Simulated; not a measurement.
# O + HNa (NaHO) (triplet): an exchange reaction of three atoms

Aim: map the energy of O + HNa (the system O + HNa), spin multiplicity 3 over two coordinates, and find its wells, ridges and stiffness.

Method: UKS PBE0-D4/aug-cc-pVTZ; program: unnamed code.

### Step 1. The part O (triplet) alone, at the geometry typed

File input.yaml:

```yaml
crystal:
  periodic: [false, false, false]
  atoms:
    - { symbol: O, position_ang: [0.0, 0.0, 0.0] }
magnetization:
  spin_polarized: true
  initial_magnetization: 2
basis:
  gaussian: { orbitals: aug-cc-pVTZ }
hamiltonian:
  xc: pbe0
```

Command:

```console
dft run input.yaml --threads 1 --pin off --max-ram 2560MiB --backend cpu --events-out ev --progress --plain --runs-dir out
```

Output:

```text
Warning: RAYON_NUM_THREADS=1 ignored (pool sized by the plan → 1); use --threads N
Engine: dft, x86_64-unknown-linux-gnu
Functional definition: PBE0
  parameter a = 0.25
  parameter kappa = 0.804
  parameter beta = 0.06672455060314922
  exchange = (1 - a)*pbe_x(kappa = kappa, mu = beta*pi^2/3) + a*exact_x
  correlation = pbe_c(beta = beta)
219 factors; their error is unknown
mean field evaluation 1: about -2041.1353 eV, gradient 7.7e0 eV
mean field evaluation 2: about -2041.2499 eV, gradient 3.9e0 eV
mean field evaluation 4: about -2041.2983 eV, gradient 5.6e-2 eV
mean field evaluation 8: about -2041.2969 eV, gradient 1.2e-3 eV
mean field -2041.29687501 eV, -75.0162765159 hartree, gradient 8.2e-6 eV, S^2 2.003973; 0 other end points of the search recorded, 0 dependent functions left out
reference -2041.29690382 eV, -75.0162775745 hartree; 5, 3 occupied and 41, 43 virtual orbitals, 219 factors
Total energy: -2041.29690382 eV, -75.0162775745 hartree
```

It took 0.28 s on 1 thread of Intel Xeon Platinum 8259CL at 2.50GHz (Skylake/Cascade Lake), shared host; peak memory 0.09 GiB.

### Step 2. Reference run: NaH, relaxed

File input.yaml:

```yaml
crystal:
  periodic: [false, false, false]
  atoms:
    - { symbol: H, position_ang: [0.0, 0.0, 0.0] }
    - { symbol: Na, position_ang: [1.97, 0.0, 0.0] }
basis:
  gaussian: { orbitals: aug-cc-pVTZ }
hamiltonian:
  xc: pbe0
  dispersion: d4
output:
  forces: true
relax:
  f_tol: 0.003
  max_steps: 120
```

Command:

```console
dft run input.yaml --threads 1 --pin off --max-ram 2560MiB --backend cpu --events-out ev --progress --plain --runs-dir out
```

Output, shortened:

```text
Warning: RAYON_NUM_THREADS=1 ignored (pool sized by the plan → 1); use --threads N
[...]
[... 1 set-up line as earlier in the session ...]
[...]
379 factors; their error is unknown
[...]
mean field -4428.55258259 eV, -162.7463056294 hartree, gradient 9.8e-6 eV, S^2 0.000000; 0 other end points of the search recorded, 0 dependent functions left out
[...]
reference -4428.55262370 eV, -162.7463071403 hartree; 6, 6 occupied and 67, 67 virtual orbitals, 379 factors
relax step   1: F+E_penalty+E_count = -4428.56660283 eV  Δ(F+E_penalty+E_count) = +0.000e0 eV  max|allowed force component| = 3.276e-1 eV/Å  Δτ_max = 0.0000 Å  (24 SCF iters, accepted)
[...]
relax step   3: F+E_penalty+E_count = -4428.57987488 eV  Δ(F+E_penalty+E_count) = -6.393e-3 eV  max|allowed force component| = 2.880e-2 eV/Å  Δτ_max = 0.0223 Å  (24 SCF iters, accepted)
[...]
relax step   4: F+E_penalty+E_count = -4428.57996003 eV  Δ(F+E_penalty+E_count) = -8.516e-5 eV  max|allowed force component| = 1.095e-3 eV/Å  Δτ_max = 0.0031 Å  (20 SCF iters, accepted)
379 factors; their error is unknown
mean field -4428.56607038 eV, -162.7468012966 hartree, gradient 2.6e-5 eV, S^2 0.000000; 1 other end points of the search recorded, 0 dependent functions left out
[...]
reference -4428.56611111 eV, -162.7468027933 hartree; 6, 6 occupied and 67, 67 virtual orbitals, 379 factors
Total energy: -4428.58000076 eV, -162.7473132286 hartree
Atom 0 at     0.038867     0.000000     0.000000 Å, force     0.001095    -0.000000    -0.000000 eV/Å
Atom 1 at     1.931133    -0.000000    -0.000000 Å, force    -0.001095     0.000000     0.000000 eV/Å
Dipole moment:     1.303290     0.000000     0.000000 e Å
```

It took 5.3 s on 1 thread of Intel Xeon Platinum 8259CL at 2.50GHz (Skylake/Cascade Lake), shared host; peak memory 0.13 GiB.

The steps of the relaxation:

```tsv
step	energy from step 1 (eV)	largest force component (eV/Å)
1	0.0000	0.3276
2	-0.0069	0.2639
3	-0.0133	0.0288
4	-0.0134	0.0011
```

The bond:

```tsv
bond	before (Å)	after (Å)	change (Å)
H1–Na2	1.970	1.892	-0.078
```

### Step 3. Plan of the scan

- distance O1–H2: 11 values from 0.776 to 3.176 Å
- distance H2–Na3: 11 values from 1.576 to 3.976 Å

Nothing else is relaxed (the angle O1–H2–Na3 is fixed at 180 degrees). Energies count from O far from the relaxed HNa (each part in its own basis).

Of the runs on the grid, 2 are shown in the steps below; the others differ only in the two coordinates.

### Step 4. The run at distance O1–H2 = 1.072 Å, distance H2–Na3 = 3.086 Å

File input.yaml:

```yaml
crystal:
  periodic: [false, false, false]
  atoms:
    - { symbol: O, position_ang: [-1.072, 0.0, 0.0] }
    - { symbol: H, position_ang: [0.0, 0.0, 0.0] }
    - { symbol: Na, position_ang: [3.086, 0.0, 0.0] }
magnetization:
  spin_polarized: true
  initial_magnetization: 2
basis:
  gaussian: { orbitals: aug-cc-pVTZ }
hamiltonian:
  xc: pbe0
  dispersion: d4
output:
  forces: true
```

Command:

```console
dft run input.yaml --threads 1 --pin off --max-ram 2560MiB --backend cpu --events-out ev --progress --plain --runs-dir out
```

Output, shortened:

```text
Warning: RAYON_NUM_THREADS=1 ignored (pool sized by the plan → 1); use --threads N
[...]
[... 1 set-up line as earlier in the session ...]
[...]
598 factors; their error is unknown
[...]
mean field -6472.55226234 eV, -237.8619083873 hartree, gradient 2.7e-5 eV, S^2 2.003375; 0 other end points of the search recorded, 0 dependent functions left out
[...]
reference -6472.55230723 eV, -237.8619100371 hartree; 11, 9 occupied and 108, 110 virtual orbitals, 598 factors
Total energy: -6472.57799361 eV, -237.8628539942 hartree
Atom 0 at    -1.072000     0.000000     0.000000 Å, force     3.089253     0.000000     0.000000 eV/Å
Atom 1 at     0.000000     0.000000     0.000000 Å, force    -3.066927    -0.000000    -0.000000 eV/Å
Atom 2 at     3.086000     0.000000     0.000000 Å, force    -0.022326     0.000000     0.000000 eV/Å
Dipole moment:     0.737603     0.000000    -0.000000 e Å
```

Run time: 4.4 s. Hardware: 1 thread of Intel Xeon Platinum 8259CL at 2.50GHz (Skylake/Cascade Lake), shared host; peak memory 0.21 GiB.

Energy on the map's scale: −261 kJ/mol.

### Step 5. Point distance O1–H2 = 2.572 Å, distance H2–Na3 = 1.872 Å

File input.yaml:

```yaml
crystal:
  periodic: [false, false, false]
  atoms:
    - { symbol: O, position_ang: [-2.572, 0.0, 0.0] }
    - { symbol: H, position_ang: [0.0, 0.0, 0.0] }
    - { symbol: Na, position_ang: [1.872, 0.0, 0.0] }
magnetization:
  spin_polarized: true
  initial_magnetization: 2
basis:
  gaussian: { orbitals: aug-cc-pVTZ }
hamiltonian:
  xc: pbe0
  dispersion: d4
output:
  forces: true
```

Command:

```console
dft run input.yaml --threads 1 --pin off --max-ram 2560MiB --backend cpu --events-out ev --progress --plain --runs-dir out
```

Output, shortened:

```text
Warning: RAYON_NUM_THREADS=1 ignored (pool sized by the plan → 1); use --threads N
[...]
[... 1 set-up line as earlier in the session ...]
[...]
598 factors; their error is unknown
[...]
mean field -6470.09223645 eV, -237.7715041037 hartree, gradient 8.4e-7 eV, S^2 2.007924; 3 other end points of the search recorded, 0 dependent functions left out
[...]
reference -6470.09228270 eV, -237.7715058030 hartree; 11, 9 occupied and 108, 110 virtual orbitals, 598 factors
Total energy: -6470.10421679 eV, -237.7719443728 hartree
Atom 0 at    -2.572000     0.000000     0.000000 Å, force     0.338488    -0.000000    -0.000000 eV/Å
Atom 1 at     0.000000     0.000000     0.000000 Å, force    -0.474109     0.000000     0.000000 eV/Å
Atom 2 at     1.872000     0.000000     0.000000 Å, force     0.135621    -0.000000    -0.000000 eV/Å
Dipole moment:     1.730410     0.000000    -0.000000 e Å
```

Run time: 8.1 s. Hardware: 1 thread of Intel Xeon Platinum 8259CL at 2.50GHz (Skylake/Cascade Lake), shared host; peak memory 0.27 GiB.

That is −22 kJ/mol from the zero.

### Step 6. The map

85 points were computed, and 36 have no value (skipped by design, atoms too close, or no result). Energies in kJ/mol, from O far from the relaxed HNa (each part in its own basis):

| distance H2–Na3 (Å) ↓, distance O1–H2 (Å) → | 0.776 | 0.896 | 1.072 | 1.278 | 1.505 | 1.751 | 2.011 | 2.286 | 2.572 | 2.869 | 3.176 |
| --- | --- | --- | --- | --- | --- | --- | --- | --- | --- | --- | --- |
| 3.976 | −126 | −258 | −257 | −161 | −45 | – | 96 | 125 | 137 | 141 | 144 |
| 3.669 | −126 | – | −258 | – | – | – | 82 | – | 125 | – | 133 |
| 3.372 | −125 | – | −260 | −169 | −63 | – | 63 | 91 | 107 | – | 117 |
| 3.086 | −124 | – | −261 | – | −75 | – | 42 | – | 83 | – | 96 |
| 2.811 | −121 | −256 | −261 | – | −87 | −22 | 17 | 40 | 54 | – | 69 |
| 2.551 | −115 | – | −258 | – | – | – | −8 | – | 25 | – | 40 |
| 2.305 | −105 | −241 | −252 | −181 | −108 | −59 | −30 | −12 | 0 | 9 | 15 |
| 2.078 | −89 | – | – | – | −111 | – | −45 | – | −16 | – | −3 |
| 1.872 | −69 | −206 | −220 | −161 | −105 | −70 | −49 | −33 | −22 | −14 | −9 |
| 1.696 | −42 | – | −192 | – | −85 | – | −36 | – | – | – | 3 |
| 1.576 | −15 | −150 | −163 | – | −59 | −31 | −13 | 1 | 12 | 20 | 25 |

On the same grid, ⟨S²⟩ (ħ²):

```
distance H2–Na3 (Å) ↓, distance O1–H2 (Å) →  0.776  0.896  1.072  1.278  1.505  1.751  2.011  2.286  2.572  2.869  3.176
                                      3.976   2.00   2.00   2.00   2.01   2.03      –   2.31   2.46   2.56   2.61   2.65
                                      3.669   2.00      –   2.00      –      –      –   2.23      –   2.45      –   2.54
                                      3.372   2.00      –   2.00   2.01   2.02      –   2.16   2.20   2.30      –   2.41
                                      3.086   2.00      –   2.00      –   2.02      –   2.10      –   2.07      –   2.23
                                      2.811   2.00   2.00   2.00      –   2.02   2.05   2.06   2.03   2.01      –   2.06
                                      2.551   2.00      –   2.00      –      –      –   2.03      –   2.01      –   2.01
                                      2.305   2.00   2.00   2.00   2.01   2.02   2.03   2.02   2.01   2.01   2.01   2.01
                                      2.078   2.00      –      –      –   2.02      –   2.01      –   2.01      –   2.01
                                      1.872   2.00   2.00   2.00   2.01   2.02   2.02   2.01   2.01   2.01   2.01   2.01
                                      1.696   2.00      –   2.00      –   2.01      –   2.01      –      –      –   2.01
                                      1.576   2.00   2.00   2.00      –   2.01   2.01   2.01   2.01   2.01   2.01   2.01
```

The largest force on an atom (eV/Å) at each point:

```
distance H2–Na3 (Å) ↓, distance O1–H2 (Å) →  0.776  0.896  1.072  1.278  1.505  1.751  2.011  2.286  2.572  2.869  3.176
                                      3.976   19.9    5.0    3.4    5.5    4.7      –    1.5    0.8    0.3    0.3    0.3
                                      3.669   19.9      –    3.3      –      –      –    1.4      –    0.5      –    0.4
                                      3.372   19.9      –    3.2    5.1    4.2      –    1.4    0.8    0.7      –    0.6
                                      3.086   20.0      –    3.1      –    3.9      –    1.3      –    1.0      –    0.9
                                      2.811   20.0    5.2    2.9      –    3.6    2.1    1.1    1.1    1.1      –    1.1
                                      2.551   20.1      –    2.9      –      –      –    1.0      –    1.1      –    1.2
                                      2.305   20.1    5.4    2.9    4.0    2.7    1.5    0.9    0.8    0.9    0.9    0.9
                                      2.078   20.2      –      –      –    2.3      –    0.8      –    0.6      –    0.6
                                      1.872   20.1    5.5    3.4    4.2    2.6    1.4    0.9    0.6    0.5    0.4    0.3
                                      1.696   20.1      –    4.2      –    3.5      –    2.0      –      –      –    1.5
                                      1.576   20.0    5.4    5.1      –    4.5    3.6    3.3    3.1    3.0    2.8    2.8
```

### Step 7. Summary of results

```
                                            quantity                                                                                                                                                 value
                                        lowest point                                                                                      distance O1–H2 = 1.072 Å, distance H2–Na3 = 3.086 Å, −261 kJ/mol
highest computed point (blank points may lie higher)                                                                      distance O1–H2 = 3.176 Å, distance H2–Na3 = 3.976 Å, 404 kJ/mol above the lowest
                                           ⟨S²⟩ (ħ²)  2.00 at distance O1–H2 = 0.776 Å, distance H2–Na3 = 1.576 Å to 2.65 at distance O1–H2 = 3.176 Å, distance H2–Na3 = 3.976 Å; 2.00 at the lowest point
                     largest force on an atom (eV/Å)    0.3 at distance O1–H2 = 3.176 Å, distance H2–Na3 = 1.872 Å to 20.2 at distance O1–H2 = 0.776 Å, distance H2–Na3 = 2.078 Å; 3.1 at the lowest point
                             time for the whole task                                                                                                                       14 min on 1 thread, shared host
```

In words: The lowest computed point is at distance O1–H2 = 1.072 Å, distance H2–Na3 = 3.086 Å, −261 kJ/mol from O far from the relaxed HNa (each part in its own basis). The highest computed point, distance O1–H2 = 3.176 Å, distance H2–Na3 = 3.976 Å, lies 404 kJ/mol above the lowest.
